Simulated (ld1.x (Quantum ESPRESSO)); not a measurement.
**Pseudopotential generation for sulfur: TM, PBE**

Do these settings give a usable potential? It is generated, then checked for transferability, scattering, ghosts and hardness.

Program: ld1.x (Quantum ESPRESSO) 7.5. Reference atom: PBE, scalar-relativistic, spherical and spin-unpolarised. All values are calculated.

**1. The design**

The settings as typed:

- element: sulfur (S, Z = 16)
- type: norm-conserving Troullier–Martins (Kleinman–Bylander form)
- frozen core: [Ne]
- valence charge: 6
- reference configuration: 3s2 3p4
- partial waves: 3s (bound): rc 1.08 bohr; 3p (bound): rc 1.60 bohr; 3d channel at 0.25 Ry: rc 1.75 bohr
- local potential: all-electron potential smoothed inside 1.30 bohr (lloc = -2)
- core correction: not asked for

**2. Generating the potential**

S.in reads:

```
 &input
   title='S', zed=16., rel=1, dft='PBE', iswitch=3,
   config='[Ne] 3s2 3p4 3d-2',
   nld=3, rlderiv=1.90, eminld=-3.0, emaxld=5.0, deld=0.02
 /
 &inputp
   pseudotype=2, tm=.true., lloc=-2, rcloc=1.30,
   nlcc=.false.,
   file_pseudopw='S.UPF', file_wfcaegen='ae.wfc', file_wfcncgen='nc.wfc', file_beta='beta', file_chi='chi'
 /
3
3S  1  0   2.00   0.00  1.08  1.08  0.0
3P  2  1   4.00   0.00  1.60  1.60  0.0
3D  3  2  -2.00   0.25  1.75  1.75  0.0
 &test
   configts(1)='3s2 3p4'
 /
```

The run is started by

```bash
$ ld1.x < S.in > S.out
```

What the program wrote to S.out (without the banner and most projector matrices):

```text
     Program LD1 v.7.5
     --------------------------- All-electron run ----------------------------

     S
     scalar relativistic calculation

     atomic number is 16.00
     dft =PBE   lsd =0 sic =0 latt =0  beta=0.20 tr2=1.0E-14
     Exchange-correlation= PBE
                           (   1   4   3   4   0   0   0)
     mesh =1151 r(mesh) =  99.72449 a.u. xmin = -7.00 dx = 0.01250
     1 Ry =  13.60569312 eV, c = 137.03599908

     n l     nl                  e(Ry)          e(Ha)          e(eV)
     1 0     1S 1( 2.00)      -176.8331       -88.4165     -2405.9365
     2 0     2S 1( 2.00)       -15.5603        -7.7802      -211.7088
     2 1     2P 1( 6.00)       -11.5030        -5.7515      -156.5061
     3 0     3S 1( 2.00)        -1.2683        -0.6342       -17.2564
     3 1     3P 1( 4.00)        -0.5151        -0.2576        -7.0088

     final scf error:  6.2E-15 reached in  25 iterations

     Etot =    -798.093270 Ry,    -399.046635 Ha,  -10858.612115 eV

     Ekin =     801.127734 Ry,     400.563867 Ha,   10899.898095 eV
     Encl =   -1902.852675 Ry,    -951.426337 Ha,  -25889.629551 eV
     Eh   =     354.564312 Ry,     177.282156 Ha,    4824.093217 eV
     Exc  =     -50.932640 Ry,     -25.466320 Ha,    -692.973876 eV

     normalization and overlap integrals

     s(1S/1S) =  1.000000  <r> =   0.0969  <r2> =    0.0126  r(max) =   0.0633
     s(2S/2S) =  1.000000  <r> =   0.4790  <r2> =    0.2731  r(max) =   0.3877
     s(2P/2P) =  1.000000  <r> =   0.4425  <r2> =    0.2449  r(max) =   0.3254
     s(3S/3S) =  1.000000  <r> =   1.6944  <r2> =    3.3424  r(max) =   1.4048
     s(3P/3P) =  1.000000  <r> =   2.0716  <r2> =    5.1763  r(max) =   1.6119

     ------------------------ End of All-electron run ------------------------

     --------------------- Generating NC pseudopotential ---------------------

      Generating local potential from pseudized AE potential:
      Matching radius rcloc =   1.3000
      Enforcing V''(0)=0 (lloc=-2)

      Local pseudo, rcloc= 1.287 Estimated cut-off energy=    17.96 Ry

      Wfc   3S  rcut= 1.080  Using Troullier-Martins method

      Wfc   3P  rcut= 1.612  Using Troullier-Martins method

      Wfc   3D  rcut= 1.737  Using Troullier-Martins method

     ------------------- End of pseudopotential generation -------------------

     [... the all-electron block is printed once more ...]


     Computing logarithmic derivative in   1.90824
     Computing logarithmic derivative in   1.90824
     Computing the partial wave expansion
     R is outside the sphere for l=    0 j= 0.00
     R is outside the sphere for l=    1 j= 0.00
     R is outside the sphere for l=    2 j= 0.00

     ---------------------- Testing the pseudopotential ----------------------

     S
     scalar relativistic calculation

     atomic number is 16.00   valence charge is  6.00
     dft =PBE   lsd =0 sic =0 latt =0  beta=0.20 tr2=1.0E-14
     mesh =1151 r(mesh) =  99.72449 xmin = -7.00 dx = 0.01250

     n l     nl             e AE (Ry)        e PS (Ry)    De AE-PS (Ry)
     1 0     3S   1( 2.00)       -1.26832       -1.26832       -0.00001
     2 1     3P   1( 4.00)       -0.51514       -0.51514        0.00000

     eps = 7.9E-15  iter =  5

     Etot =    -798.093270 Ry,    -399.046635 Ha,  -10858.612115 eV
     Etotps =   -20.153327 Ry,     -10.076664 Ha,    -274.199988 eV

     Ekin =       7.264486 Ry,       3.632243 Ha,      98.838374 eV
     Encl =     -42.923615 Ry,     -21.461808 Ha,    -584.005534 eV
     Ehrt =      16.779122 Ry,       8.389561 Ha,     228.291591 eV
     Ecxc =      -4.161047 Ry,      -2.080524 Ha,     -56.613930 eV
     Epseu=       2.887726 Ry,       1.443863 Ha,      39.289512 eV

     ---------------------- End of pseudopotential test ----------------------
```

Run time: 0.77 s. Hardware: 1 thread of Neoverse-V2, shared host. This counts the later configuration tests of the new file too.

All-electron and pseudo partial waves u(r) = r·R(r), from the program's wave files:

```
r (bohr)    3s AE   3s PS
   0.088   0.1466  0.0611
   0.175  -0.1675  0.1177
   0.262  -0.3692  0.1673
   0.350  -0.4009  0.2089
   0.438  -0.3097  0.2431
   0.525  -0.1546  0.2747
   0.612   0.0245  0.3112
   0.700   0.2038  0.3616
   0.788   0.3663  0.4318
   0.875   0.5034  0.5204
   0.962   0.6151  0.6167
   1.050   0.7029  0.7029
   1.138   0.7671  0.7671
   1.225   0.8094  0.8094
   1.312   0.8334  0.8334
   1.400   0.8420  0.8420
   1.487   0.8379  0.8379
   1.575   0.8235  0.8235
   1.662   0.8013  0.8013
   1.750   0.7729  0.7729
   1.838   0.7402  0.7402
   1.925   0.7050  0.7050
   2.012   0.6681  0.6681
   2.100   0.6299  0.6299
   2.188   0.5917  0.5917
   2.275   0.5543  0.5543
```

**3. Testing the new file in other configurations**

S.test.in reads:

```
 &input
   title='S', zed=16., rel=1, dft='PBE', iswitch=2,
   config='[Ne] 3s2 3p4 3d-2'
 /
 &test
   file_pseudo='S.UPF', nconf=8,
   configts(1)='3s2 3p4',
   configts(2)='3s2 3p3',
   configts(3)='3s2 3p2',
   configts(4)='3s2 3p1',
   configts(5)='3s1 3p4',
   configts(6)='3s0 3p6',
   configts(7)='3s2 3p4.3',
   configts(8)='3s2 3p0'
 /
```

The run is started by

```bash
$ ld1.x < S.test.in > S.test.out
```

S.test.out, the pseudopotential blocks:

```text
     ---------------------- Testing the pseudopotential ----------------------

     S
     scalar relativistic calculation

     atomic number is 16.00   valence charge is  6.00
     dft =PBE   lsd =0 sic =0 latt =0  beta=0.20 tr2=1.0E-14
     mesh =1151 r(mesh) =  99.72449 xmin = -7.00 dx = 0.01250

     n l     nl             e AE (Ry)        e PS (Ry)    De AE-PS (Ry)
     1 0     3S   1( 2.00)       -1.26832       -1.26832       -0.00001
     2 1     3P   1( 4.00)       -0.51514       -0.51514        0.00000

     eps = 1.5E-15  iter =  4

     Etot =    -798.093271 Ry,    -399.046635 Ha,  -10858.612127 eV
     Etotps =   -20.153327 Ry,     -10.076664 Ha,    -274.199985 eV

     Ekin =       7.264487 Ry,       3.632243 Ha,      98.838379 eV
     Encl =     -42.923615 Ry,     -21.461808 Ha,    -584.005540 eV
     Ehrt =      16.779123 Ry,       8.389561 Ha,     228.291594 eV
     Ecxc =      -4.161047 Ry,      -2.080524 Ha,     -56.613931 eV
     Epseu=       2.887726 Ry,       1.443863 Ha,      39.289513 eV

     ---------------------- End of pseudopotential test ----------------------

     ---------------------- Testing the pseudopotential ----------------------

     S
     [...]
     n l     nl             e AE (Ry)        e PS (Ry)    De AE-PS (Ry)
     1 0     3S   1( 2.00)       -2.03078       -2.03010       -0.00068
     2 1     3P   1( 3.00)       -1.23448       -1.23364       -0.00083

     eps = 5.6E-15  iter = 11

     Etot =    -797.228269 Ry,    -398.614134 Ha,  -10846.843171 eV
     Etotps =   -19.288586 Ry,      -9.644293 Ha,    -262.434583 eV
     dEtot_ae =       0.865002 Ry
     dEtot_ps =       0.864741 Ry,   Delta E=       0.000261 Ry

     [...]
     ---------------------- End of pseudopotential test ----------------------

     ---------------------- Testing the pseudopotential ----------------------

     S
     [...]
     n l     nl             e AE (Ry)        e PS (Ry)    De AE-PS (Ry)
     1 0     3S   1( 2.00)       -2.89551       -2.89299       -0.00252
     2 1     3P   1( 2.00)       -2.05644       -2.05319       -0.00325

     eps = 7.4E-15  iter = 14

     Etot =    -795.590456 Ry,    -397.795228 Ha,  -10824.559602 eV
     Etotps =   -17.652535 Ry,      -8.826267 Ha,    -240.174968 eV
     dEtot_ae =       2.502814 Ry
     dEtot_ps =       2.500793 Ry,   Delta E=       0.002022 Ry

     [...]
     ---------------------- End of pseudopotential test ----------------------

     ---------------------- Testing the pseudopotential ----------------------

     S
     [...]
     n l     nl             e AE (Ry)        e PS (Ry)    De AE-PS (Ry)
     1 0     3S   1( 2.00)       -3.83970       -3.83347       -0.00623  !
     2 1     3P   1( 1.00)       -2.96012       -2.95155       -0.00858  !

     eps = 3.3E-15  iter = 19

     Etot =    -793.088429 Ry,    -396.544214 Ha,  -10790.517782 eV
     Etotps =   -15.155938 Ry,      -7.577969 Ha,    -206.207042 eV
     dEtot_ae =       5.004842 Ry
     dEtot_ps =       4.997389 Ry,   Delta E=       0.007453 Ry

     [...]
     ---------------------- End of pseudopotential test ----------------------

     ---------------------- Testing the pseudopotential ----------------------

     S
     [...]
     n l     nl             e AE (Ry)        e PS (Ry)    De AE-PS (Ry)
     1 0     3S   1( 1.00)       -2.07941       -2.07669       -0.00272
     2 1     3P   1( 4.00)       -1.27665       -1.27625       -0.00040

     eps = 2.6E-15  iter = 14

     Etot =    -796.428698 Ry,    -398.214349 Ha,  -10835.964466 eV
     Etotps =   -18.489739 Ry,      -9.244870 Ha,    -251.565717 eV
     dEtot_ae =       1.664572 Ry
     dEtot_ps =       1.663588 Ry,   Delta E=       0.000984 Ry

     [...]
     ---------------------- End of pseudopotential test ----------------------

     ---------------------- Testing the pseudopotential ----------------------

     S
     [...]
     n l     nl             e AE (Ry)        e PS (Ry)    De AE-PS (Ry)
     1 0     3S   1( 0.00)       -1.36416       -1.35969       -0.00448
     2 1     3P   1( 6.00)       -0.59357       -0.59336       -0.00021

     eps = 4.5E-17  iter =  9

     Etot =    -796.568914 Ry,    -398.284457 Ha,  -10837.872201 eV
     Etotps =   -18.634202 Ry,      -9.317101 Ha,    -253.531230 eV
     dEtot_ae =       1.524356 Ry
     dEtot_ps =       1.519125 Ry,   Delta E=       0.005231 Ry

     [...]
     ---------------------- End of pseudopotential test ----------------------

     ---------------------- Testing the pseudopotential ----------------------

     S
     [...]
     n l     nl             e AE (Ry)        e PS (Ry)    De AE-PS (Ry)
     1 0     3S   1( 2.00)       -1.06534       -1.06538        0.00005
     2 1     3P   1( 4.30)       -0.32453       -0.32460        0.00007

     eps = 1.9E-15  iter =  8

     Etot =    -798.218869 Ry,    -399.109435 Ha,  -10860.320983 eV
     Etotps =   -20.278951 Ry,     -10.139476 Ha,    -275.909189 eV
     dEtot_ae =      -0.125599 Ry
     dEtot_ps =      -0.125624 Ry,   Delta E=       0.000026 Ry

     [...]
     ---------------------- End of pseudopotential test ----------------------

     ---------------------- Testing the pseudopotential ----------------------

     S
     [...]
     n l     nl             e AE (Ry)        e PS (Ry)    De AE-PS (Ry)
     1 0     3S   1( 2.00)       -4.84547       -4.83145       -0.01402  !
     2 1     3P   1( 0.00)       -3.92855       -3.90781       -0.02074  !

     eps = 6.6E-17  iter = 12

     Etot =    -789.648916 Ry,    -394.824458 Ha,  -10743.720824 eV
     Etotps =   -11.729959 Ry,      -5.864979 Ha,    -159.594219 eV
     dEtot_ae =       8.444355 Ry
     dEtot_ps =       8.423368 Ry,   Delta E=       0.020987 Ry

     [...]
     ---------------------- End of pseudopotential test ----------------------
```

Excitation and ionisation energies from 3s2 3p4, with the error of the potential.

| valence configuration | charge | ΔE all-electron (eV) | error AE − PS (meV) |
| --- | --- | --- | --- |
| 3s2 3p3 | +1 | 11.769 | +3.6 |
| 3s2 3p2 | +2 | 34.053 | +28 |
| 3s2 3p1 | +3 | 68.094 | +101 |
| 3s1 3p4 | +1 | 22.648 | +13 |
| 3s0 3p6 | 0 | 20.740 | +71 |
| 3s2 3p4.3 | -0.3 | -1.709 | +0.4 |
| 3s2 3p0 | +4 | 114.891 | +286 |

**4. Logarithmic derivatives**

Taken from the files of the generation run. The phase is arctan(r·u′/u) with u = r·R, unwrapped, with energies in Ry. A pole is an energy at which the radial function vanishes at the test radius. The pseudo phase is shifted by a multiple of π to meet the all-electron one at the reference energy. Levels narrower than the energy grid can be missing from the poles. The last column is the largest difference on the grid between −1 and +1 Ry.

| channel | radius (bohr) | reference (Ry) | poles AE | poles PS | window around the reference with phases within 0.05 rad (Ry) | largest difference near zero (rad) |
| --- | --- | --- | --- | --- | --- | --- |
| s | 1.91 | -1.27 | 0.89 | 0.79 | below 2.6 | 0.011 |
| p | 1.91 | -0.52 | 2.07 | 2.00 | below 4.6 | 0.003 |
| d | 1.91 | 0.25 | 3.29 | 3.35 | the whole range | 0.002 |

Phases (rad) along the scan:

```
E (Ry)    s AE    s PS    d AE    d PS
 -3.00   1.008   1.004   1.275   1.276
 -2.52   0.812   0.807   1.250   1.251
 -2.04   0.384   0.379   1.218   1.219
 -1.56  -0.410  -0.411   1.175   1.176
 -1.08  -1.012  -1.012   1.114   1.114
 -0.60  -1.284  -1.286   1.019   1.019
 -0.12  -1.423  -1.427   0.853   0.853
  0.36  -1.507  -1.514   0.515   0.515
  0.84  -1.566  -1.577  -0.164  -0.163
  1.32  -1.612  -1.627  -0.859  -0.856
  1.80  -1.650  -1.674  -1.211  -1.207
  2.28  -1.685  -1.722  -1.387  -1.382
  2.76  -1.720  -1.779  -1.492  -1.486
  3.24  -1.757  -1.859  -1.565  -1.557
  3.72  -1.798  -1.999  -1.623  -1.613
  4.20  -1.848  -2.351  -1.674  -1.661
  4.68  -1.913  -3.450  -1.726  -1.707
```

**5. Cutoff and ghost test in a Bessel basis**

A separate test, outside the generator: the pseudo-atom's Hamiltonian at the reference potential is diagonalised in spherical Bessel functions j_l(qr) that vanish at 20 bohr, with q² up to the cutoff.

All-electron valence levels (Ry): 3s -1.2683, 3p -0.5151. The lowest levels of each channel (Ry) by cutoff; the last column sums, over occupied levels, occupation times the distance from the level at 400 Ry. A positive value at high cutoff is not a bound level.

```
cutoff (Ry)     s #1     p #1    d #1    f #1  Σ f·Δε (mRy)
          8  -1.1231  -0.4963  0.0706  0.1174         365.7
         21  -1.2107  -0.5138  0.0703  0.1174         120.7
         40  -1.2360  -0.5151  0.0702  0.1174          64.7
         70  -1.2642  -0.5151  0.0702  0.1174           8.3
        110  -1.2664  -0.5151  0.0702  0.1174           3.8
        160  -1.2678  -0.5151  0.0702  0.1174           1.0
        200  -1.2681  -0.5151  0.0702  0.1174           0.4
        400  -1.2683  -0.5151  0.0702  0.1174           0.0
```

The sum stays within 10 mRy from 70 Ry and within 1 mRy from 160 Ry. The sum leaves out empty levels, which can need more. Ghost test: no level below the all-electron spectrum of its channel (s, p, d, f tested).

**6. Summary of results**

| quantity | value |
| --- | --- |
| cutoffs for 10 and 1 mRy, occupied levels | 70 Ry and 160 Ry |
| bound ghosts | none found |
| largest test error (AE − PS) | +286 meV, for 3s2 3p0 |
| largest phase difference near zero energy, channels read | 0.011 rad |

The worst unpolarised test, 3s2 3p0, is off by 286 meV on 114.9 eV; by total energies transferability rates as fair for so large an energy. That test lies far up in energy; among those under 40 eV, nearer to bonding, the largest error is 71 meV. The potential is of middling hardness: the looser tolerance needs 70 Ry. The slowest occupied level is 3s: taken alone it needs 140 Ry to come within 1 mRy, against 25 Ry for 3p. The Bessel-basis test finds no level below the valence levels. Near zero energy the phases of the channels with partial waves agree within 0.011 rad.
